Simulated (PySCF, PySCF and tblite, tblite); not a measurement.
# C8H10: conformers and averaged spectra

Aim: find the conformers of C8H10 (`CCc1ccccc1`), weigh them, and average their properties.

Computed with tblite 0.8.0 (tight binding) and PySCF 2.14.0 (DFT, with response routines of our own); each step states its level. Atoms count from 0 throughout.

## 1. The starting structure

18 atoms, charge 0, multiplicity 1; geometry from: MMFF94s geometry.

Bonds of the start (Å): C0–C1 1.52, C0–H10 1.11, C0–H8 1.10, C0–H9 1.10, C1–C2 1.52, C1–H11 1.09, C1–H12 1.09, C2–C3 1.40, C2–C7 1.39, C3–C4 1.40, C3–H13 1.08, C4–C5 1.39, C4–H14 1.09, C5–C6 1.39, C5–H15 1.09, C6–C7 1.39, C6–H16 1.09, C7–H17 1.10.

## 2. GFN2-xTB relaxation, conformer 1

What the job is given:

```
{"job": {"xc": "GFN2-xTB", "basis": "xTB", "kind": "relax"}, "charge": 0, "multiplicity": 1}
C     -2.392400    -0.016700     0.731100
C     -1.671800     0.321900    -0.568000
C     -0.169400     0.119000    -0.419000
C      0.637900     1.180500     0.007400
C      2.013800     0.985400     0.164400
C      2.580700    -0.251100    -0.136700
C      1.781700    -1.300600    -0.568000
C      0.410800    -1.114800    -0.701500
H     -2.231400    -1.059100     1.027700
H     -2.068900     0.623900     1.560200
H     -3.480600     0.134600     0.602400
H     -2.051900    -0.313100    -1.371500
H     -1.883400     1.354900    -0.839400
H      0.210800     2.142300     0.248300
H      2.638000     1.816800     0.497500
H      3.654400    -0.393500    -0.011300
H      2.225800    -2.266700    -0.785100
H     -0.212800    -1.957400    -1.038200
```

The run is started by

```console
$ OMP_NUM_THREADS=1 python ens_run.py task.json out
```

The driver reads the study from task.json and runs its stages one after another.

Output:

```text
step      E/eV     max force
  0    -604.44744    0.869
  1    -604.47418    0.335
  2    -604.48394    0.250
  3    -604.49054    0.182
  4    -604.49236    0.073
  5    -604.49297    0.064
  6    -604.49353    0.057
  7    -604.49403    0.045
  8    -604.49433    0.033
  9    -604.49433    0.033
 10    -604.49445    0.028
 11    -604.49467    0.028
 12    -604.49475    0.029
 13    -604.49488    0.023
 14    -604.49498    0.022
 15    -604.49510    0.028
 16    -604.49522    0.031
 17    -604.49533    0.029
 18    -604.49541    0.024
 19    -604.49547    0.021
 20    -604.49554    0.019
 21    -604.49561    0.022
 22    -604.49570    0.022
 23    -604.49582    0.032
 24    -604.49596    0.038
 25    -604.49606    0.025
 26    -604.49610    0.013
 27    -604.49613    0.013
 28    -604.49615    0.017
 29    -604.49619    0.021
 30    -604.49623    0.014
 31    -604.49627    0.014
 32    -604.49631    0.016
 33    -604.49636    0.026
 34    -604.49642    0.028
 35    -604.49647    0.018
 36    -604.49650    0.015
 37    -604.49652    0.012
 38    -604.49655    0.012
 39    -604.49656    0.009
 40    -604.49657    0.007
 41    -604.49658    0.006
 42    -604.49658    0.005
 43    -604.49658    0.004
 44    -604.49659    0.003
```

Relaxing gained 0.049 eV and moved the atoms by 0.04 Å on average (rms).

## 3. DFT optimisation, start 1: PBE0-D3(BJ)/def2-SVP

What the job is given:

```
{"job": {"kind": "geom", "xc": "PBE0", "basis": "def2-SVP", "d3": "d3bj", "grid": 1, "maxiter": 40}, "charge": 0, "multiplicity": 1}
C     -2.368321    -0.020671     0.736498
C     -1.663408     0.323013    -0.577163
C     -0.179598     0.130140    -0.442349
C      0.631616     1.167180    -0.000198
C      1.992266     0.979268     0.164776
C      2.561317    -0.252272    -0.110297
C      1.761674    -1.293370    -0.549489
C      0.401311    -1.102095    -0.712857
H     -2.174347    -1.055461     1.009993
H     -2.005361     0.618228     1.538545
H     -3.442843     0.118101     0.640832
H     -2.050361    -0.319004    -1.371267
H     -1.880171     1.360376    -0.840553
H      0.192187     2.131589     0.213693
H      2.610711     1.796151     0.507917
H      3.623846    -0.399872     0.016170
H      2.199527    -2.257148    -0.766118
H     -0.218804    -1.917835    -1.057779
```

Output:

```text
step      E/eV     max force
  0     -8443.52382   0.6807
  1     -8443.57568   0.1601
  2     -8443.57621   0.0073
```

Wall time 28 s (1 thread of Arm Neoverse V2, shared host); peak memory 0.64 GiB.

Relaxing gained 0.052 eV and moved the atoms by 0.03 Å on average (rms).

## 4. Shieldings, conformer 1: PBE0/pcSseg-1

What the job is given:

```
{"job": {"xc": "PBE0", "basis": "pcSseg-1", "kind": "nmr", "pop": true}, "charge": 0, "multiplicity": 1}
C     -2.406432    -0.017503     0.736807
C     -1.668293     0.317390    -0.556845
C     -0.179332     0.129072    -0.437654
C      0.643803     1.172395     0.002017
C      2.015714     0.986306     0.160738
C      2.590711    -0.252767    -0.118120
C      1.783095    -1.301061    -0.556968
C      0.411809    -1.109325    -0.713981
H     -2.230222    -1.063519     1.031682
H     -2.059595     0.619861     1.564843
H     -3.492483     0.127204     0.627248
H     -2.051973    -0.314994    -1.374006
H     -1.882833     1.359663    -0.843968
H      0.200177     2.148648     0.219485
H      2.640735     1.815753     0.501142
H      3.666624    -0.400173     0.002839
H      2.224803    -2.274984    -0.782597
H     -0.215067    -1.935646    -1.062309
```

Output:

```text
coarse grid: 14888 points
cycle   1  E = -310.3657797647  dE =  1.066e+00  |g| = 3.859e-01  |ddm| = 3.937e+00
cycle   2  E = -310.3660964629  dE = -3.167e-04  |g| = 4.031e-01  |ddm| = 9.680e-01
cycle   3  E = -310.4095634415  dE = -4.347e-02  |g| = 2.349e-02  |ddm| = 4.236e-01
cycle   4  E = -310.4095866428  dE = -2.320e-05  |g| = 2.021e-02  |ddm| = 4.261e-02
cycle   5  E = -310.4096830316  dE = -9.639e-05  |g| = 7.129e-03  |ddm| = 2.507e-02
cycle   6  E = -310.4096964747  dE = -1.344e-05  |g| = 1.436e-03  |ddm| = 7.767e-03
cycle   7  E = -310.4096969873  dE = -5.126e-07  |g| = 2.343e-04  |ddm| = 1.422e-03
final grid: 143384 points
cycle   8  E = -310.4583839656  dE = -3.763e-05  |g| = 7.861e-03  |ddm| = 4.635e-02
cycle   9  E = -310.4583816973  dE =  2.268e-06  |g| = 8.493e-03  |ddm| = 1.756e-02
cycle  10  E = -310.4584008224  dE = -1.913e-05  |g| = 7.764e-04  |ddm| = 9.049e-03
cycle  11  E = -310.4584009558  dE = -1.334e-07  |g| = 3.486e-04  |ddm| = 1.080e-03
cycle  12  E = -310.4584009887  dE = -3.289e-08  |g| = 5.395e-05  |ddm| = 3.558e-04
cycle  13  E = -310.4584009892  dE = -5.555e-10  |g| = 2.702e-05  |ddm| = 7.117e-05
converged SCF energy = -310.4584009892

GIAO shielding tensors (ppm)
atom      isotropic    diamagn.    paramagn.     s11        s22        s33       span
  0 C      163.061     246.183     -83.122    152.097    153.093    183.992     31.895
  1 C      150.862     245.043     -94.180    135.909    145.529    171.149     35.240
  2 C       33.832     260.783    -226.952    -63.946     -8.541    173.982    237.928
  3 C       50.468     251.844    -201.377    -55.357     43.799    162.961    218.319
  4 C       50.251     253.951    -203.700    -60.817     37.707    173.861    234.678
  5 C       53.083     254.091    -201.008    -56.639     39.474    176.415    233.054
  6 C       50.250     253.947    -203.697    -60.819     37.707    173.863    234.682
  7 C       50.452     251.786    -201.334    -55.414     43.754    163.017    218.432
  8 H       30.205      29.761       0.443     25.772     29.590     35.251      9.479
  9 H       30.205      29.781       0.424     25.780     29.586     35.250      9.471
 10 H       29.959      27.360       2.599     26.172     26.230     37.476     11.303
 11 H       28.796      30.476      -1.680     24.657     27.975     33.757      9.100
 12 H       28.801      30.496      -1.695     24.651     27.988     33.762      9.111
 13 H       23.963      32.936      -8.974     20.362     22.922     28.604      8.242
 14 H       23.851      29.982      -6.131     20.478     24.328     26.747      6.269
 15 H       23.957      29.252      -5.294     20.694     24.721     26.458      5.764
 16 H       23.851      29.916      -6.065     20.477     24.328     26.749      6.272
 17 H       23.962      32.888      -8.926     20.362     22.913     28.610      8.248
```

Wall time 25 s (1 thread of Arm Neoverse V2, shared host); peak memory 0.94 GiB.

Key values: HOMO -7.00 eV, LUMO -0.15 eV; dipole 0.39 D.

The fields below are evaluated on a grid from the run's orbitals.

Frontier orbitals at PBE0/pcSseg-1, with the share of their density that lies nearest to each atom:

```tsv
orbital	energy (eV)	lies on
HOMO	-7.00	C2, C5 about 26 % each; C3, C7 about 9 % each; C4, C6 about 7 % each
LUMO	-0.15	4 C atoms about 18 % each
```

ELF in a plane through or near 7 of the atoms.

Ten even steps from '0' (0.00) to '9' (1.00):
```
0000000000000000000000000000
0000000000000000000000000000
0000000000000000000000000000
0000000362000673000000000000
0000005998105999100000000000
0000005999317999100000000000
0000001687674794000000000000
0000000252484340011000000000
0000232385573662244114630000
0003898646204618737559982000
0003898646204528748559982000
0000233386573672244114630000
0000000251485240011000000000
0000000687674894000000000000
0000005999317999100000000000
0000005999105999200000000000
0000000363000673000000000000
0000000000000000000000000000
0000000000000000000000000000
0000000000000000000000000000
```
The map spans 12.5 Å across and 9.5 Å up, centred on the molecule. Atoms in the plane (x, y in Å): C2 (0.2, 0.0), C3 (-0.5, 1.2), C4 (-1.9, 1.2), C6 (-1.9, -1.2), C7 (-0.5, -1.2), H13 (0.0, 2.2), H17 (0.0, -2.1).

On the surface of density 0.002 e/bohr³ the electrostatic potential runs from -0.83 V near C5 to 0.77 V near H13.

## 5. Single-point energy, conformer 1: PBE0/def2-TZVP

Changed since step 4:

```diff
@@ -1,2 +1,2 @@
-{"job": {"xc": "PBE0", "basis": "pcSseg-1", "kind": "nmr", "pop": true}, "charge": 0, "multiplicity": 1}
+{"job": {"xc": "PBE0", "basis": "def2-TZVP", "kind": "sp"}, "charge": 0, "multiplicity": 1}
 C     -2.406432    -0.017503     0.736807
```

Output:

```text
coarse grid: 14888 points
cycle   1  E = -310.5737412575  dE =  1.051e+00  |g| = 4.249e-01  |ddm| = 3.345e+00
cycle   2  E = -310.5674092420  dE =  6.332e-03  |g| = 4.617e-01  |ddm| = 7.731e-01
cycle   3  E = -310.6240842102  dE = -5.667e-02  |g| = 3.152e-02  |ddm| = 4.594e-01
cycle   4  E = -310.6241738602  dE = -8.965e-05  |g| = 2.443e-02  |ddm| = 4.565e-02
cycle   5  E = -310.6243066029  dE = -1.327e-04  |g| = 9.013e-03  |ddm| = 2.384e-02
cycle   6  E = -310.6243277653  dE = -2.116e-05  |g| = 1.789e-03  |ddm| = 8.012e-03
cycle   7  E = -310.6243285607  dE = -7.954e-07  |g| = 4.139e-04  |ddm| = 1.641e-03
final grid: 143384 points
cycle   8  E = -310.6041321962  dE = -7.899e-05  |g| = 8.081e-03  |ddm| = 1.457e-01
cycle   9  E = -310.6041288419  dE =  3.354e-06  |g| = 8.707e-03  |ddm| = 1.514e-02
cycle  10  E = -310.6041486971  dE = -1.986e-05  |g| = 9.179e-04  |ddm| = 7.699e-03
cycle  11  E = -310.6041488385  dE = -1.414e-07  |g| = 5.637e-04  |ddm| = 1.118e-03
cycle  12  E = -310.6041489245  dE = -8.604e-08  |g| = 7.659e-05  |ddm| = 4.520e-04
cycle  13  E = -310.6041489258  dE = -1.300e-09  |g| = 2.774e-05  |ddm| = 1.124e-04
cycle  14  E = -310.6041489260  dE = -1.799e-10  |g| = 4.901e-06  |ddm| = 2.238e-05
converged SCF energy = -310.6041489260
```

Run time: 21 s. Hardware: 1 thread of Arm Neoverse V2, shared host; peak memory 1.1 GiB.

This run: HOMO -6.94 eV, LUMO -0.16 eV; dipole 0.38 D.

## 6. The ensemble: properties at PBE0/pcSseg-1

What the job is given:

```
{"job": {"study": "conf", "smiles": "CCc1ccccc1", "search": {"seed": 5572, "n_embed": 90, "ff_keep": 14, "window": 4.0, "nmax": 5, "temps": [220, 260, 298.15, 340, 380], "t_ref": 298.15, "order": 0.002, "geom": true}, "level": {"nmr": {"xc": "PBE0", "basis": "pcSseg-1"}, "sp": {"xc": "PBE0", "basis": "def2-TZVP"}}, "kind": "conf"}, "charge": 0, "multiplicity": 1}
C     -2.406432    -0.017503     0.736807
C     -1.668293     0.317390    -0.556845
C     -0.179332     0.129072    -0.437654
C      0.643803     1.172395     0.002017
C      2.015714     0.986306     0.160738
C      2.590711    -0.252767    -0.118120
C      1.783095    -1.301061    -0.556968
C      0.411809    -1.109325    -0.713981
H     -2.230222    -1.063519     1.031682
H     -2.059595     0.619861     1.564843
H     -3.492483     0.127204     0.627248
H     -2.051973    -0.314994    -1.374006
H     -1.882833     1.359663    -0.843968
H      0.200177     2.148648     0.219485
H      2.640735     1.815753     0.501142
H      3.666624    -0.400173     0.002839
H      2.224803    -2.274984    -0.782597
H     -0.215067    -1.935646    -1.062309
```

Output:

```text
conformer  sym    E(xTB)   E(DFT)   G(298.15 K)  weight  dipole/D
    1     Cs      0.000    0.000    0.000   1.0000    0.380

mean shielding (ppm) by class
class atoms           220 K      260 K   298.15 K      340 K      380 K
  0 C  0            163.061    163.061    163.061    163.061    163.061
  1 C  1            150.862    150.862    150.862    150.862    150.862
  2 C  2             33.832     33.832     33.832     33.832     33.832
  3 C  3,7            50.46      50.46      50.46      50.46      50.46
  4 C  4,6           50.251     50.251     50.251     50.251     50.251
  5 C  5             53.083     53.083     53.083     53.083     53.083
  6 H  8,9,10        30.123     30.123     30.123     30.123     30.123
  7 H  11,12         28.798     28.798     28.798     28.798     28.798
  8 H  13,17         23.962     23.962     23.962     23.962     23.962
  9 H  14,16         23.851     23.851     23.851     23.851     23.851
 10 H  15            23.957     23.957     23.957     23.957     23.957
```

It took 48 s on 1 thread of Arm Neoverse V2, shared host. This counts the runs that the step sums up.

The search (ETKDG and KDG, MMFF94s, GFN2-xTB) embedded 90 structures, kept 1 distinct ones after the force field and 1 after xTB; 1 was carried on (window 4.0 kcal/mol at the search's own energies). Energies: PBE0/def2-TZVP with D3(BJ).

The conformers at 298 K:

```tsv
no.	group	mirror pair	ΔE xTB	ΔE DFT	ΔG	weight (%)	μ (D)	C0–C1–C2–C3 (°)	A, B, C (GHz)
1	Cs	no	0.00	0.00	0.00	100.0	0.38	-89	4.53, 1.47, 1.22
```

Energies in kcal/mol. ΔG holds xTB vibrations and rotation, symmetry numbers and mirror pairs.

Shifts against references run at the same level (13C TMS 184.4, 1H TMS 31.27 ppm of shielding), by class of atoms, at 298 K:

```tsv
atoms	environment	average
C2	substituted aromatic carbon	150.6
C4, C6	aromatic CH	134.2
C3, C7	aromatic CH	133.9
C5	aromatic CH	131.3
C1	sp3 CH2 on an aromatic ring	33.5
C0	methyl carbon	21.3
H14, H16	hydrogen on an aromatic CH	7.42
H15	hydrogen on an aromatic CH	7.31
H13, H17	hydrogen on an aromatic CH	7.30
H11, H12	hydrogen on an sp3 CH2 on an aromatic ring	2.47
H8, H9, H10	hydrogen on a methyl carbon	1.14
```

Effective distances for nuclear Overhauser effects, ⟨r⁻⁶⟩^(−1/6) over all pairs of two classes (Å): H14···H15 2.49; H8···H11 2.63; H11···H13 2.73; H13···H14 2.78; H8···H13 3.49.

[end of part 1 of 3]
